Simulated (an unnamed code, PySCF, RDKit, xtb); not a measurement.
**Solving C2HGeO+, step by step**

Only the formula C2HGeO+ is given (charge +1). Aim: find the structure of lowest free energy at 298.15 K, then its properties.

The funnel: GFN2-xTB relaxations, single points with a density functional, relaxations at PBE0-D3(BJ)/def2-SVP, harmonic vibrations, and a last energy at a higher level. All values are calculated.

7 further runs of the same task are left out: 7 set aside as unsound or not needed.

**1. Candidates**

A program enumerates the bonding patterns with one Lewis structure each (two rings at most, one unusual centre or charged pair), with their diastereomers. O–O, O–halogen and N–halogen bonds and N–N–N chains are not drawn. That gives 34 candidates.

c017 O1[C]2=[Ge+][C@H]12; c058 [C+]#[C][Ge][OH]; c078 [Ge]=[C]1[CH+]O1 (triplet); c089 [C+]1=[CH][Ge][O]1; c092 [CH+]=[Ge]=[C]=O; c155 [O]=[Ge]1[C+]=[CH]1; c173 [C+]1=[C]2[O][Ge@H]12; c191 O=[C+][CH]=[Ge] (triplet); c284 C#[C][Ge+]=[O]; c287 O[C+]=[C]=[Ge]; c309 [C+]#C[O][GeH]; c316 O=[C]1[C+]=[GeH]1; c357 [CH+]=[C]1[O][Ge]1 (triplet); c384 C1=[C]2[Ge][O+]12; c397 [Ge]=[C]1[CH+]O1; c421 [C+]1=[CH][Ge][O]1 (triplet); c437 [GeH][C]1=[C+]O1; c444 [GeH][C]1=[C+]O1 (triplet); c494 [CH+]=[C]1[O][Ge]1; c504 O=[C]1[CH]=[Ge+]1; c541 O=C=[C]=[GeH+]; c573 [C+]#[C][Ge][OH] (triplet); c585 [C+]#[C][GeH]=[O]; c664 [CH]1=[C]2[O][Ge+]12; c670 C#C[O+]=[Ge]; c693 C1=[C]2[Ge][O+]12 (triplet); c707 [C+]#[Ge][CH]=O; c738 C#C[O+]=[Ge] (triplet); c766 [C+]#C[O][GeH] (triplet); c778 [OH+]1[C]2=[Ge]=[C]12; c818 O[C+]=[C]=[Ge] (triplet); c833 O=[C+][CH]=[Ge]; c873 [C+]1=[Ge]2[O][C@H]12; c906 O=C[C]#[Ge+].

Candidates are built by distance geometry, with a force field where one applies, in up to four conformers (letters a to d). 6 starts with atoms placed at random are added, to find patterns that the rules miss.

**Question.** With final energies at CCSD(T)/def2-TZVPP, which structure will this search put lowest in free energy, and by what margin?

| quantity | value |
| --- | --- |
| lowest structure found | O=[C+][CH]=[Ge], singlet, Cs |
| next finalist | O[C+]=[C]=[Ge], singlet, 26.2 kcal/mol higher in G |
| share at equilibrium, among the finalists | 100.0 % |
| harmonic wavenumbers, lowest and highest (PBE0-D3(BJ)/def2-SVP) | 130 and 3129 cm⁻¹ |
| rotational constants, same geometry | 1.267, 0.06618, 0.0629 cm⁻¹ |
| HOMO energy (PBE0/def2-TZVPD) | -13.58 eV |
| LUMO energy (PBE0/def2-TZVPD) | -9.10 eV |
| HOMO–LUMO gap (PBE0/def2-TZVPD) | 4.48 eV |
| lowest excitation (TD-CAM-B3LYP/def2-SVPD) | 3.03 eV (f = 0.000) |
| strongest of the states computed, same level | 7.46 eV (f = 0.257) |
| lowest triplet excitation, same level, Tamm-Dancoff | 2.83 eV |
| vertical ionisation energy | 15.71 eV |
| vertical recombination energy (electron added) | 7.08 eV |
| vertical triplet less singlet | +2.73 eV |

The lowest structure found is `O=[C+][CH]=[Ge]`. The margin of 26.2 kcal/mol over the next finalist is beyond the usual error of the last level; it says nothing of structures that weren't ranked. r2SCAN-D4/def2-SVP, PBE0-D3(BJ)/def2-SVP, HF/def2-TZVPP and MP2/def2-TZVPP already put its bonding pattern lowest among the structures in one piece; GFN2-xTB and HF/STO-3G favour the singlet C#C[O+]=[Ge]. A large T1 diagnostic among the finalists warns that one reference determinant may not suffice. It concerns: the finalist C#C[O+]=[Ge] (singlet). Lowest found is not proven lowest: the search is finite, and each finalist counts with one conformer.

Hardware: 75 of the runs behind this (inputs of 5 atoms; 1 unconverged or failed), on one thread of Arm Neoverse V2. One program was a development build of the unnamed code.
